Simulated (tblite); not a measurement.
**CHBBrFO (SMILES FC1(Br)BO1): IPEA1-xTB**

Aim: the vertical singlet–triplet gap of CHBBrFO at IPEA1-xTB, from 2 runs. 

Program for the calculation: tblite 0.8.0.

37 further runs of the same task are left out: 37 set aside as unsound or not needed.

## (1) The molecule

CHBBrFO has 6 atoms, charge 0, and is taken as a singlet. As SMILES, `FC1(Br)BO1`. Geometry: relaxed at GFN2-xTB.

Bond lengths: F1–C2 1.350 Å, C2–Br3 1.925 Å, C2–B4 1.508 Å, C2–O5 1.416 Å, B4–O5 1.327 Å, B4–H6 1.148 Å. Angles: F1–C2–Br3 109.8°, F1–C2–B4 123.6°, F1–C2–O5 112.9°, Br3–C2–B4 125.9°, Br3–C2–O5 114.2°, B4–C2–O5 53.9°, C2–B4–O5 59.5°, C2–O5–B4 66.6°, C2–B4–H6 158.9°, O5–B4–H6 141.6°.

## (2) Energy and forces at IPEA1-xTB

xtb_job.py

```python
import json
import numpy as np
from ase import Atoms
from tblite.ase import TBLite
from ase.units import kcal, mol as mol_
from ase.units import Debye

molecule = Atoms(
    symbols=["F", "C", "Br", "B", "O", "H"],
    positions=[
        [1.650030, -0.265110, 0.485580],
        [0.340200, -0.352590, 0.170900],
        [-0.283920, -2.147860, 0.476470],
        [-0.425040, 0.741520, -0.531010],
        [-0.445010, 0.648480, 0.792630],
        [-0.836250, 1.375560, -1.394560],
    ],
)
start = molecule.get_positions()

molecule.calc = TBLite(
    method="IPEA1-xTB",
    charge=0,
    accuracy=0.1,
    spin_polarization=1.0,
    verbosity=0,
)
print(f"Potential energy: {molecule.get_potential_energy() / (kcal / mol_):.6f} kcal/mol")
print(f"Dipole: {np.linalg.norm(molecule.get_dipole_moment()) / Debye:.4f} D")
for a, q in zip(molecule, molecule.get_charges()):
    print(f"{a.symbol}{a.index + 1} {q:+.4f}")
print("Forces (eV/angstrom):")
for a, F in zip(molecule, molecule.get_forces()):
    print(f"{a.symbol:<2} {F[0]:11.6f} {F[1]:11.6f} {F[2]:11.6f}")
json.dump(dict(energy=molecule.get_potential_energy(), forces=molecule.get_forces().tolist(), dipole=molecule.get_dipole_moment().tolist(), charges=molecule.get_charges().tolist(),
               symbols=molecule.get_chemical_symbols(), start=start.tolist(), final=molecule.positions.tolist()), open("results.json", "w"))
```

Run with:

```console
python xtb_job.py
```

Log:

```text
Potential energy: -11650.697119 kcal/mol
Dipole: 2.3230 D
F1 -0.1516
C2 +0.1944
Br3 -0.0137
B4 +0.0696
O5 -0.1613
H6 +0.0626
Forces (eV/angstrom):
F    -0.506462   -0.306967    0.353249
C     1.558485   -1.707448   -0.833166
Br    0.248790    0.612304    0.229931
B    -0.266040    0.129844    0.397230
O    -0.647390    0.717662    0.303850
H    -0.387384    0.554605   -0.451094
```

It took 0.41 s on 1 thread of Intel Xeon at 2.50GHz (Skylake/Cascade Lake), shared host.

## (3) The triplet, same level

start.xyz

```xyz
6

F      1.650030    -0.265110     0.485580
C      0.340200    -0.352590     0.170900
Br    -0.283920    -2.147860     0.476470
B     -0.425040     0.741520    -0.531010
O     -0.445010     0.648480     0.792630
H     -0.836250     1.375560    -1.394560
```

run.py

```python
# IPEA1-xTB energy and gradient with ASE
import json
import numpy as np
from ase.io import read
from tblite.ase import TBLite
from ase.units import Hartree
from ase.units import Debye

molecule = read("start.xyz")
start = molecule.get_positions()

molecule.calc = TBLite(
    method="IPEA1-xTB",
    multiplicity=3,
    accuracy=0.1,
    spin_polarization=1.0,
)
print(f"Potential energy: {molecule.get_potential_energy() / Hartree:.6f} Eh")
print(f"Dipole: {np.linalg.norm(molecule.get_dipole_moment()) / Debye:.4f} D")
print("Charges:", np.round(molecule.get_charges(), 4))
print("Forces (eV/angstrom):")
for a, F in zip(molecule, molecule.get_forces()):
    print(f"{a.symbol:<2} {F[0]:11.6f} {F[1]:11.6f} {F[2]:11.6f}")
json.dump(dict(energy=molecule.get_potential_energy(), forces=molecule.get_forces().tolist(), dipole=molecule.get_dipole_moment().tolist(), charges=molecule.get_charges().tolist(),
               symbols=molecule.get_chemical_symbols(), start=start.tolist(), final=molecule.positions.tolist()), open("results.json", "w"))
```

Run with:

```console
python run.py
```

Log:

```text
------------------------------------------------------------
  cycle        total energy    energy error   density error
------------------------------------------------------------
      1     -18.02225340741  -1.8145051E+01   3.5774467E-01
      2     -17.69550244876   3.2675096E-01   4.0357197E-01
      3     -18.26601932352  -5.7051687E-01   1.8665984E-01
      4     -17.85076035315   4.1525897E-01   2.5613186E-01
      5     -18.36959097601  -5.1883062E-01   9.2005047E-02
      6     -18.37740477711  -7.8138011E-03   7.8978642E-02
      7     -18.38358426067  -6.1794836E-03   5.4505868E-02
      8     -18.39393080668  -1.0346546E-02   6.8513169E-03
      9     -18.39426330465  -3.3249797E-04   2.9836656E-03
     10     -18.39427472523  -1.1420584E-05   5.9067675E-04
     11     -18.39427606653  -1.3412972E-06   2.2180210E-04
     12     -18.39427610108  -3.4549203E-08   1.0677170E-04
     13     -18.39427610583  -4.7484221E-09   1.5177612E-05
     14     -18.39427610605  -2.1831426E-10   1.1609463E-05
     15     -18.39427610619  -1.4577850E-10   7.1926853E-06
     16     -18.39427610622  -3.0908609E-11   1.2773235E-06
------------------------------------------------------------

 total:                                   0.022 sec
Potential energy: -18.394276 Eh
Dipole: 3.0210 D
Charges: [-0.1569  0.1646  0.0065  0.0805 -0.1559  0.0612]
Forces (eV/angstrom):
F    -0.340330    0.169654   -0.049566
C     2.952276   -1.104503   -0.108546
Br   -0.760299   -2.018534    0.470561
B    -0.229537    1.428267    0.392111
O    -1.028175    1.108042   -0.148193
H    -0.593936    0.417075   -0.556366
```

Run time: 1.6 s. Hardware: 1 thread of Intel Xeon at 2.50GHz (Skylake/Cascade Lake), shared host; peak memory 0.091 GiB.

## (4) Summary of results

Level: IPEA1-xTB.

| quantity | value |
| --- | --- |
| singlet: total energy | -18.56657 Eh |
| singlet: dipole moment | 2.32 D |
| singlet: largest force on an atom | 2.457 eV/Å |
| triplet: total energy | -18.39428 Eh |
| triplet: dipole moment | 3.02 D |
| triplet: largest force on an atom | 3.154 eV/Å |
| vertical energy of the triplet above the singlet | 4.688 eV |

**Reading.** At this shape the triplet lies 4.69 eV (452 kJ/mol) above the singlet. The largest force (singlet) is 2.46 eV/Å: the shape isn't a stationary point for this species at this level.
